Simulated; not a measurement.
# Pb3F: candidate structures, part 4 of 4

Which of 2 starting structures gives the lowest energy for Pb3F? Each is relaxed alike.

DFT PBE, scalar-relativistic, plane waves, PAW.

### Step 7. Relaxing cell and atoms (candidate B)

The input, input.yaml:

```yaml
crystal:
  lattice:
    - [3.4242326494, 1.9769816419, 5.2802871322]
    - [-3.4242326494, 1.9769816419, 5.2802871322]
    - [0.0, -3.9539632837, 5.2802871322]
  atoms:
    - { symbol: Pb, position: [0.0516858217, 0.4483141783, 0.75] }
    - { symbol: Pb, position: [0.75, 0.0516858217, 0.4483141783] }
    - { symbol: Pb, position: [0.4483141783, 0.75, 0.0516858217] }
    - { symbol: Pb, position: [0.9483141783, 0.5516858217, 0.25] }
    - { symbol: Pb, position: [0.25, 0.9483141783, 0.5516858217] }
    - { symbol: Pb, position: [0.5516858217, 0.25, 0.9483141783] }
    - { symbol: F, position: [0.5, 0.5, 0.5] }
    - { symbol: F, position: [0.0, 0.0, 0.0] }
basis:
  ecutwfc: 420
kpoints:
  mp_grid: { grid: [6, 6, 6] }
hamiltonian:
  xc: pbe
scf:
  occupations: { method: gaussian, width: 0.1 }
output:
  forces: true
  stress: true
  eigenvalues: true
relax:
  adjacent_minimum: "off"
  f_tol: 0.01
  max_steps: 80
  cell: { stress_tol: 0.05 }
```

Launch:

```bash
dft run input.yaml --threads 1 --pin off --max-ram 2560MiB --backend cpu --events-out ev --progress --plain --runs-dir out
```

What it wrote:

```text
Warning: RAYON_NUM_THREADS=1 ignored (pool sized by the plan → 1); use --threads N
Engine: dft, aarch64-unknown-linux-gnu
Pseudopotentials: kind: paw
Pseudopotential: Pb, paw, valence charge 14, recommended cutoff 420 eV (normal), Pb.paw
Pseudopotential: F, paw, valence charge 7, recommended cutoff 420 eV (normal), F.paw
Functional definition: PBE
  parameter kappa = 0.804
  parameter beta = 0.06672455060314922
  exchange = pbe_x(kappa = kappa, mu = beta*pi^2/3)
  correlation = pbe_c(beta = beta)
Crystal: 8 atoms, lattice volume = 214.474 Å³
Basis set: ecut = 420 eV, 4193 PW (Γ), exchange–correlation on 90×90×90 points (8 copies of the dense FFT grid, shifted against one another)
Bands: 59, of which v1, the nominal top of the filled ones, is band 49 counted from 1 (48 counted from 0)
Symmetry: 12 space group operations
Space group: R-3c (ITA 167), of the structure as read, at distance tolerance 6.0e-5 Å
k-points: 32 of 216
Non-local potential: Pb, projectors of the file, l = 0: 2, l = 1: 2, l = 2: 2, l = 3: 2
Non-local potential: F, projectors of the file, l = 0: 2, l = 1: 2, l = 2: 1
PAW form: soft (Blöchl's): semilocal exchange-correlation on the pseudo side does not see the compensation charge
PAW one-centre angular grid: Pb, 590 points (default); XC on 64 Gauss nodes
PAW one-centre angular grid: F, 110 points (default); XC on 64 Gauss nodes
Initial density: superposition of atomic densities (neutral atoms: chi_scale 0, normalization atom), corrected by the library's trained network
Initial wavefunctions: pseudopotential atomic-orbital guess
Functional: x = pbe(κ = 0.804, μ = 0.2195149727645171), c = pbe(β = 0.06672455060314922)
SCF iter   1: F=—  HF=-73054.824826 eV  |F-HF|=—  |Δ(HF+E_count)|=         —  Δρ=2.50e-3  dr2=1.97e-2  ethr=1.77e-3  ⟨swp⟩=8.2  Hψ=7809  notcnv=0  defer=7
preconditioner: auto → Kerker (q_TF=auto, 2.394 Å⁻¹)  [metal: Δε(μ)=0.016 eV  Ē_g=15.568 eV  σ=0.100 eV  W_gap=0.09  n_scr=58 (ndim 8)  ℏωp=25.1 eV  f_vac=0.000  D(μ)=3.31/eV (n_scr^D=14)]
SCF iter   2: F=—  HF=-73054.826092 eV  |F-HF|=—  |Δ(HF+E_count)|=   1.27e-3  Δρ=1.22e-3  dr2=4.52e-3  ethr=2.01e-5  ⟨swp⟩=2.3  Hψ=3696  notcnv=0  defer=8
SCF iter   3: F=—  HF=-73054.825753 eV  |F-HF|=—  |Δ(HF+E_count)|=   3.39e-4  Δρ=6.40e-4  dr2=2.48e-3  ethr=4.61e-6  ⟨swp⟩=2.0  Hψ=1982  notcnv=0  defer=8
SCF iter   4: F=—  HF=-73054.825167 eV  |F-HF|=—  |Δ(HF+E_count)|=   5.86e-4  Δρ=2.34e-4  dr2=1.20e-4  ethr=2.54e-6  ⟨swp⟩=2.0  Hψ=2184  notcnv=0  defer=8
SCF iter   5: F=—  HF=-73054.825180 eV  |F-HF|=—  |Δ(HF+E_count)|=   1.37e-5  Δρ=9.83e-5  dr2=1.67e-5  ethr=1.22e-7  ⟨swp⟩=2.0  Hψ=3366  notcnv=0  defer=8
SCF iter   6: F=—  HF=-73054.825074 eV  |F-HF|=—  |Δ(HF+E_count)|=   1.06e-4  Δρ=1.53e-5  dr2=6.00e-7  ethr=1.71e-8  ⟨swp⟩=2.0  Hψ=3353  notcnv=0  defer=8
SCF iter   7: F=-73054.825074 eV  HF=-73054.825074 eV  |F-HF|=1.64e-8  |Δ(HF+E_count)|=   3.16e-7  Δρ=3.97e-6  dr2=3.83e-8  ethr=1.02e-10  ⟨swp⟩=10.5  Hψ=9443  notcnv=0
SCF 1 converged in 7 iterations: F = -73054.825074 eV  dr2 = 3.83e-8
relax step   1: F+E_penalty+E_count = -73054.82507421 eV  Δ(F+E_penalty+E_count) = +0.000e0 eV  max|allowed force component| = 7.116e-2 eV/Å  Δτ_max = 0.0000 Å  P = +0.052 GPa  Ω = 214.474 Å³  (7 SCF iters, dr2 threshold 1.00e-7 eV, accepted)
Crystal: 8 atoms, lattice volume = 211.759 Å³
Basis set: ecut = 420 eV, 4133 PW (Γ), exchange–correlation on 90×90×90 points (8 copies of the dense FFT grid, shifted against one another)
Initial density: handed on by an earlier stage of this run
Initial wavefunctions: those handed on with the density
iter 1 solved again at ethr=1.62e-5 eV; its pass at ethr=3.10e-3 eV (dr2=1.59e-2 eV) is discarded
SCF iter   1: F=—  HF=-73054.806674 eV  |F-HF|=—  |Δ(HF+E_count)|=         —  Δρ=2.33e-3  dr2=1.60e-2  ethr=1.62e-5  ⟨swp⟩=2.1  Hψ=10509  notcnv=0
preconditioner: auto → Kerker (q_TF=auto, 2.400 Å⁻¹)  [metal: Δε(μ)=0.058 eV  Ē_g=15.581 eV  σ=0.100 eV  W_gap=0.32  n_scr=56 (ndim 8)  ℏωp=25.3 eV  f_vac=0.000  D(μ)=4.38/eV (n_scr^D=26)]
SCF iter   2: F=—  HF=-73054.804273 eV  |F-HF|=—  |Δ(HF+E_count)|=   2.40e-3  Δρ=1.28e-3  dr2=5.51e-3  ethr=1.62e-5  ⟨swp⟩=1.0  Hψ=1888  notcnv=0
SCF iter   3: F=—  HF=-73054.803553 eV  |F-HF|=—  |Δ(HF+E_count)|=   7.19e-4  Δρ=9.14e-4  dr2=1.45e-3  ethr=5.62e-6  ⟨swp⟩=3.0  Hψ=3565  notcnv=0
SCF iter   4: F=—  HF=-73054.803340 eV  |F-HF|=—  |Δ(HF+E_count)|=   2.13e-4  Δρ=2.62e-4  dr2=1.73e-4  ethr=1.48e-6  ⟨swp⟩=2.0  Hψ=3441  notcnv=0
SCF iter   5: F=—  HF=-73054.803229 eV  |F-HF|=—  |Δ(HF+E_count)|=   1.11e-4  Δρ=6.52e-5  dr2=1.16e-5  ethr=1.77e-7  ⟨swp⟩=2.0  Hψ=2153  notcnv=0
SCF iter   6: F=—  HF=-73054.803230 eV  |F-HF|=—  |Δ(HF+E_count)|=   1.23e-6  Δρ=1.75e-5  dr2=1.16e-6  ethr=1.18e-8  ⟨swp⟩=3.0  Hψ=3494  notcnv=0
SCF iter   7: F=-73054.803230 eV  HF=-73054.803230 eV  |F-HF|=2.15e-8  |Δ(HF+E_count)|=   1.47e-7  Δρ=5.34e-6  dr2=9.71e-8  ethr=3.23e-10  ⟨swp⟩=7.2  Hψ=8481  notcnv=0
SCF 2 converged in 7 iterations: F = -73054.803230 eV  dr2 = 9.71e-8
relax step   2: F+E_penalty+E_count = -73054.80323044 eV  Δ(F+E_penalty+E_count) = +2.184e-2 eV  max|allowed force component| = 1.788e-1 eV/Å  Δτ_max = 0.0768 Å  P = +0.583 GPa  Ω = 211.759 Å³  energy of the carried Pulay correction = +2.272e-3 eV  (7 SCF iters, dr2 threshold 3.17e-7 eV, rejected (line search))
Crystal: 8 atoms, lattice volume = 214.555 Å³
Basis set: ecut = 420 eV, 4181 PW (Γ), exchange–correlation on 90×90×90 points (8 copies of the dense FFT grid, shifted against one another)
iter 1 solved again at ethr=1.15e-5 eV; its pass at ethr=3.10e-3 eV (dr2=1.12e-2 eV) is discarded
SCF iter   1: F=—  HF=-73054.836568 eV  |F-HF|=—  |Δ(HF+E_count)|=         —  Δρ=1.83e-3  dr2=1.11e-2  ethr=1.15e-5  ⟨swp⟩=2.0  Hψ=9423  notcnv=0
preconditioner: auto → Kerker (q_TF=auto, 2.394 Å⁻¹)  [metal: Δε(μ)=0.043 eV  Ē_g=15.559 eV  σ=0.100 eV  W_gap=0.23  n_scr=56 (ndim 8)  ℏωp=25.1 eV  f_vac=0.000  D(μ)=3.68/eV (n_scr^D=14)]
SCF iter   2: F=—  HF=-73054.834885 eV  |F-HF|=—  |Δ(HF+E_count)|=   1.68e-3  Δρ=9.79e-4  dr2=3.69e-3  ethr=1.13e-5  ⟨swp⟩=1.9  Hψ=2240  notcnv=0
SCF iter   3: F=—  HF=-73054.834350 eV  |F-HF|=—  |Δ(HF+E_count)|=   5.35e-4  Δρ=7.59e-4  dr2=1.34e-3  ethr=3.76e-6  ⟨swp⟩=2.1  Hψ=3494  notcnv=0
SCF iter   4: F=—  HF=-73054.834121 eV  |F-HF|=—  |Δ(HF+E_count)|=   2.29e-4  Δρ=1.95e-4  dr2=1.20e-4  ethr=1.37e-6  ⟨swp⟩=2.0  Hψ=3448  notcnv=0
SCF iter   5: F=—  HF=-73054.834098 eV  |F-HF|=—  |Δ(HF+E_count)|=   2.26e-5  Δρ=4.19e-5  dr2=6.70e-6  ethr=1.22e-7  ⟨swp⟩=3.0  Hψ=3335  notcnv=0
SCF iter   6: F=—  HF=-73054.833983 eV  |F-HF|=—  |Δ(HF+E_count)|=   1.15e-4  Δρ=1.46e-5  dr2=8.41e-7  ethr=6.84e-9  ⟨swp⟩=2.4  Hψ=2450  notcnv=0
SCF iter   7: F=—  HF=-73054.833983 eV  |F-HF|=—  |Δ(HF+E_count)|=   8.28e-8  Δρ=5.20e-6  dr2=7.20e-8  ethr=8.58e-10  ⟨swp⟩=3.0  Hψ=3563  notcnv=0
SCF iter   8: F=—  HF=-73054.833983 eV  |F-HF|=—  |Δ(HF+E_count)|=   2.76e-9  Δρ=1.07e-6  dr2=4.12e-9  ethr=7.35e-11  ⟨swp⟩=3.0  Hψ=3530  notcnv=0
SCF iter   9: F=—  HF=-73054.833983 eV  |F-HF|=—  |Δ(HF+E_count)|=  8.59e-10  Δρ=3.39e-7  dr2=3.15e-10  ethr=4.20e-12  ⟨swp⟩=2.0  Hψ=2437  notcnv=0
SCF iter  10: F=-73054.833983 eV  HF=-73054.833983 eV  |F-HF|=0.00e0  |Δ(HF+E_count)|=  5.82e-11  Δρ=1.08e-7  dr2=2.80e-11  ethr=1.00e-12  ⟨swp⟩=5.9  Hψ=7686  notcnv=0
SCF 3 converged in 10 iterations: F = -73054.833983 eV  dr2 = 2.80e-11
relax step   3: F+E_penalty+E_count = -73054.83398346 eV  Δ(F+E_penalty+E_count) = -8.909e-3 eV  max|allowed force component| = 9.698e-4 eV/Å  Δτ_max = 0.0251 Å  P = -0.019 GPa  Ω = 214.555 Å³  energy of the carried Pulay correction = -6.754e-5 eV  (10 SCF iters, accepted)
[... 11 lines left out ...]
relax step   4: F+E_penalty+E_count = -73054.83628239 eV  Δ(F+E_penalty+E_count) = -2.299e-3 eV  max|allowed force component| = 2.384e-4 eV/Å  Δτ_max = 0.0024 Å  P = -0.005 GPa  Ω = 214.440 Å³  energy of the carried Pulay correction = +2.867e-5 eV  (6 SCF iters, dr2 threshold 1.42e-7 eV, accepted)
[... 10 lines left out ...]
relax step   5: F+E_penalty+E_count = -73054.83678543 eV  Δ(F+E_penalty+E_count) = -5.030e-4 eV  max|allowed force component| = 2.380e-4 eV/Å  Δτ_max = 0.0000 Å  P = -0.002 GPa  Ω = 214.440 Å³  stress off target by 5.04e-2 GPa  SCF on the basis re-selected at this cell (its energy is not comparable with the rows above)  (6 SCF iters)
[... 10 lines left out ...]
relax step   6: F+E_penalty+E_count = -73054.83690414 eV  Δ(F+E_penalty+E_count) = -1.187e-4 eV  max|allowed force component| = 1.291e-5 eV/Å  Δτ_max = 0.0005 Å  P = +0.001 GPa  Ω = 214.418 Å³  energy of the carried Pulay correction = +1.515e-5 eV  (5 SCF iters, dr2 threshold 6.35e-9 eV, accepted)
iter 1 solved again at ethr=4.84e-8 eV; its pass at ethr=3.10e-3 eV (dr2=4.74e-5 eV) is discarded
SCF iter   1: F=—  HF=-73054.836975 eV  |F-HF|=—  |Δ(HF+E_count)|=         —  Δρ=9.21e-6  dr2=2.35e-8  ethr=4.84e-8  ⟨swp⟩=3.4  Hψ=13317  notcnv=0
SCF iter   2: F=—  HF=-73054.836863 eV  |F-HF|=—  |Δ(HF+E_count)|=   1.12e-4  Δρ=4.74e-6  dr2=8.14e-9  ethr=2.40e-11  ⟨swp⟩=2.9  Hψ=3860  notcnv=0
SCF iter   3: F=—  HF=-73054.836863 eV  |F-HF|=—  |Δ(HF+E_count)|=   1.31e-7  Δρ=2.04e-6  dr2=1.62e-9  ethr=8.30e-12  ⟨swp⟩=2.0  Hψ=3432  notcnv=0
SCF iter   4: F=—  HF=-73054.836863 eV  |F-HF|=—  |Δ(HF+E_count)|=   2.60e-8  Δρ=2.43e-7  dr2=1.98e-10  ethr=1.65e-12  ⟨swp⟩=2.0  Hψ=3454  notcnv=0
SCF iter   5: F=-73054.836863 eV  HF=-73054.836863 eV  |F-HF|=4.37e-11  |Δ(HF+E_count)|=  1.31e-10  Δρ=1.60e-7  dr2=5.44e-11  ethr=1.00e-12  ⟨swp⟩=6.8  Hψ=7183  notcnv=0
SCF 7 converged in 5 iterations: F = -73054.836863 eV  dr2 = 5.44e-11
relax step   7: F+E_penalty+E_count = -73054.83686310 eV  Δ(F+E_penalty+E_count) = +4.103e-5 eV  max|allowed force component| = 1.543e-5 eV/Å  Δτ_max = 0.0000 Å  P = +0.001 GPa  Ω = 214.418 Å³  stress off target by 6.86e-3 GPa  SCF on the basis re-selected at this cell (its energy is not comparable with the rows above)  (5 SCF iters)
basis re-selected at this cell: Δ(F+E_penalty+E_count) = +4.103e-5 eV, ΔP = -0.000 GPa vs the last step (what re-selecting the basis moved, of the pressure what is left beyond the Pulay correction that the steps carried, after the strain that the cell walked since its last selection, with what the two solves' SCF thresholds leave and, on support functions, any second-order correction that the steps lacked; it is no measure of the basis error at this ecutwfc). This SCF's stress stands 6.86e-3 GPa from its target on what of the cell is left free (relax.cell.stress_tol is 5.00e-2 GPa) and its largest allowed force component is 1.54e-5 eV/Å (relax.f_tol is 1.00e-2 eV/Å): within both
SCF converged after 5 iterations
Free energy (F): -73054.836863 eV
Harris-Foulkes:  -73054.836863 eV  (|F-HF|=4.37e-11)
Internal energy: -73054.818054 eV  (E = F + TS)
E sigma→0 (E₀):  -73054.827459 eV
Entropy (-TS):   -0.018809 eV (-2.351 meV/atom)
Fermi energy:    9.365721 eV
--- Per-component energies (eV) ---
  E_band       = -362.950770
  E_kinetic    = 2138.606283
  E_local      = -7563.173172  (includes V_loc(G=0)·N_el)
  E_nonlocal   = 2244.576002
  E_hartree    = 2974.019018
  E_xc         = -1482.274877
  E_vxc        = -996.470594  (∫ρ·V_xc dr)
  E_paw        = -62830.741041  (= ΣΔE_a)
  E_vpaw       = -2134.531465  (= ΣTr[D̂ρ^β])
  E_aug_tail   = 0.004351  (compensation charges beyond the density's cutoff)
  E_ewald      = -8535.834619
  E_smearing   = -0.018809  (= −TS)
  E_closure    = 0.000000  (closes the sum)
  Σ components = -73054.836863   (vs F -73054.836863, Δ=0.00e0)
--- Forces (eV/Å), atoms counted from 1 ---
  atom   1  Pb    -0.00001543    -0.00000000    -0.00000000
  atom   2  Pb     0.00000772    -0.00001336     0.00000000
  atom   3  Pb     0.00000772     0.00001336    -0.00000000
  atom   4  Pb     0.00001543     0.00000000     0.00000000
  atom   5  Pb    -0.00000772     0.00001336    -0.00000000
  atom   6  Pb    -0.00000772    -0.00001336     0.00000000
  atom   7  F      0.00000000    -0.00000000    -0.00000000
  atom   8  F      0.00000000     0.00000000    -0.00000000
  max |Σ_I F_I| component: 2.78e-17 eV/Å
--- Stress (GPa, compression-positive) ---
        0.004509      -0.000000       0.000000
       -0.000000       0.004509      -0.000000
        0.000000      -0.000000      -0.006861
  P = ⅓ Tr σ = 0.0007 GPa (0.007 kbar)
--- Band table (eV; the first three rows and the last of 32) ---
  k-point 0: bands = ["-13.7513", "-13.7358", "-7.7928", "-7.7928", "-7.7495", "-7.7298", "-7.7230", "-7.7117", "-7.7117", "-7.6854", "-7.6808", "-7.6808", "-7.6552", "-7.6552", "-7.6497", "-7.6497", "-7.6402", "-7.6402", "-7.6263", "-7.5791", "-7.5791", "-7.5603", "-7.5482", "-7.5324", "-7.5242", "-7.5158", "-7.5158", "-7.5150", "-7.5150", "-7.4758", "-7.4189", "-7.4189", "-1.3168", "1.4500", "1.4500", "1.5405", "1.5405", "2.2654", "3.9395", "3.9395", "4.4988", "4.6809", "5.5201", "5.5201", "6.4724", "7.1461", "7.1461", "8.0462", "8.6711", "8.6711", "9.7394", "10.3869", "11.1312", "12.1966", "12.1966", "13.9375", "13.9375", "14.8168", "14.8168"]
  k-point 1: bands = ["-13.7502", "-13.7367", "-7.7950", "-7.7879", "-7.7577", "-7.7280", "-7.7151", "-7.7113", "-7.7087", "-7.6928", "-7.6825", "-7.6789", "-7.6586", "-7.6547", "-7.6524", "-7.6511", "-7.6375", "-7.6305", "-7.6045", "-7.5909", "-7.5866", "-7.5616", "-7.5424", "-7.5412", "-7.5377", "-7.5186", "-7.5179", "-7.5104", "-7.5082", "-7.4621", "-7.4266", "-7.4193", "-1.2233", "0.9091", "1.2968", "1.6826", "1.8035", "2.2743", "4.0282", "4.0317", "4.4821", "4.7997", "5.3432", "5.3472", "6.6838", "7.1744", "7.4251", "8.0861", "8.3627", "8.7330", "10.2631", "10.8735", "11.4483", "11.6945", "12.0476", "12.9983", "13.8859", "14.2055", "14.8664"]
  k-point 2: bands = ["-13.7471", "-13.7394", "-7.7984", "-7.7892", "-7.7498", "-7.7296", "-7.7155", "-7.7116", "-7.7056", "-7.6971", "-7.6805", "-7.6798", "-7.6697", "-7.6575", "-7.6497", "-7.6412", "-7.6226", "-7.6168", "-7.6118", "-7.6004", "-7.5763", "-7.5569", "-7.5540", "-7.5452", "-7.5346", "-7.5242", "-7.5200", "-7.5101", "-7.5006", "-7.4561", "-7.4390", "-7.4223", "-0.9405", "0.1780", "1.2597", "1.5672", "2.1049", "2.2945", "4.1839", "4.2812", "4.5217", "4.9127", "4.9509", "5.0230", "6.8901", "7.1077", "7.8836", "8.1425", "8.5034", "9.6347", "10.8315", "11.2037", "11.2948", "11.6416", "12.0815", "12.0858", "13.1832", "13.5689", "14.4752"]
  k-point 31: bands = ["-13.7429", "-13.7429", "-7.7539", "-7.7539", "-7.7242", "-7.7242", "-7.7242", "-7.7242", "-7.6907", "-7.6907", "-7.6907", "-7.6907", "-7.6675", "-7.6675", "-7.6352", "-7.6352", "-7.6285", "-7.6285", "-7.6285", "-7.6285", "-7.5415", "-7.5415", "-7.5370", "-7.5370", "-7.5370", "-7.5370", "-7.5004", "-7.5004", "-7.5004", "-7.5004", "-7.4668", "-7.4668", "-0.1106", "-0.1106", "1.2944", "1.2944", "1.2944", "1.2944", "4.7530", "4.7530", "4.7934", "4.7934", "4.7934", "4.7934", "7.5371", "7.5371", "9.0288", "9.0288", "9.0288", "9.0288", "11.1317", "11.1317", "12.1596", "12.1596", "12.1596", "12.1596", "12.8567", "12.8567", "13.5040"]
--- Relaxed structure (5 steps of the walk, 4 accepted, 2 SCFs on fresh bases) ---
  F+E_penalty+E_count = -73054.83686310 eV   max|allowed force component| = 1.543e-5 eV/Å   (the final SCF, on the basis selected at the relaxed cell)
  cell:  # Å, volume = 214.4183 Å³
    - [3.4549399069167595, 1.994710485308739, 5.185494158855039]
    - [-3.4549399069167595, 1.994710485308739, 5.185494158855039]
    - [-5.873800142936439e-34, -3.989420970568376, 5.185494158873927]
  atoms:
    - { symbol: Pb, position: [0.04759943950824952, 0.4524005604917506, 0.7500000000000001] }
    - { symbol: Pb, position: [0.75, 0.04759943950824935, 0.4524005604917505] }
    - { symbol: Pb, position: [0.4524005604917506, 0.7500000000000001, 0.047599439508249575] }
    - { symbol: Pb, position: [0.9524005604917505, 0.5475994395082494, 0.24999999999999978] }
    - { symbol: Pb, position: [0.25000000000000006, 0.9524005604917505, 0.5475994395082495] }
    - { symbol: Pb, position: [0.5475994395082495, 0.2500000000000001, 0.9524005604917506] }
    - { symbol: F, position: [0.5, 0.5, 0.5] }
    - { symbol: F, position: [-1.0874217642017844e-19, -3.7501255084422333e-20, 1.4624343150378354e-19] }
```

Run time: 2.8 min. Hardware: 1 thread of Arm Neoverse V2, shared host; peak memory 0.61 GiB.

Step by step:

```csv
step,E - E(step 1) (eV/cell),largest force component (eV/Å),pressure (GPa),volume (Å³)
1,0.0000,0.0712,0.05,214.47
2,0.0218,0.1788,0.58,211.76
3,-0.0089,0.0010,-0.02,214.56
4,-0.0112,0.0002,0.00,214.44
5,-0.0117,0.0002,0.00,214.44
6,-0.0118,0.0000,0.00,214.42
7,-0.0118,0.0000,0.00,214.42
```

Step 1 is the start. Steps 5, 7 each repeat the geometry before them on a plane-wave basis chosen anew, so the energy can jump there without any move. Step 2 was tried and not accepted.

Lengths and angles in the start's conventional setting:

|  | before | after | change |
| --- | --- | --- | --- |
| a (Å) | 6.848 | 6.910 | +0.9 % |
| b (Å) | 6.848 | 6.910 | +0.9 % |
| c (Å) | 15.841 | 15.556 | -1.8 % |
| volume (Å³/atom) | 26.81 | 26.80 | 0.0 % |
| shortest distance (Å) | 2.738 | 2.760 | +0.8 % |
| space group (0.01 Å) | R-3c | R-3c | same |

The run keeps the 12 symmetry operations of the start, so it could not have lowered the symmetry.

### Step 8. Ranking

This closing draws on all 4 parts.

Formation energies count from the elements, computed with the same settings in runs not shown here.

| candidate | start | space group at the end | atoms | volume (Å³/atom) | energy above the lowest (meV/atom) | gap on the mesh (eV) | formation energy (eV/atom) |
| --- | --- | --- | --- | --- | --- | --- | --- |
| B | anti-AlF3 type (R-3c, No. 167) | R-3c | 8 | 26.80 | 0.0 | 0.00 | -0.646 |
| A | Cu3Au (L1_2) type (Pm-3m, No. 221) | Pm-3m | 4 | 26.32 | 193.2 | 0.00 | -0.453 |

B (R-3c) is lowest, 193 meV/atom under A. The ranking holds among these candidates alone. With -0.65 eV/atom the lowest lies under the elements, which doesn't yet make it stable against other compounds of them. Spin-orbit coupling is left out for Pb. The final runs have no spin polarisation, so no magnetic state was tried and one may lie lower.
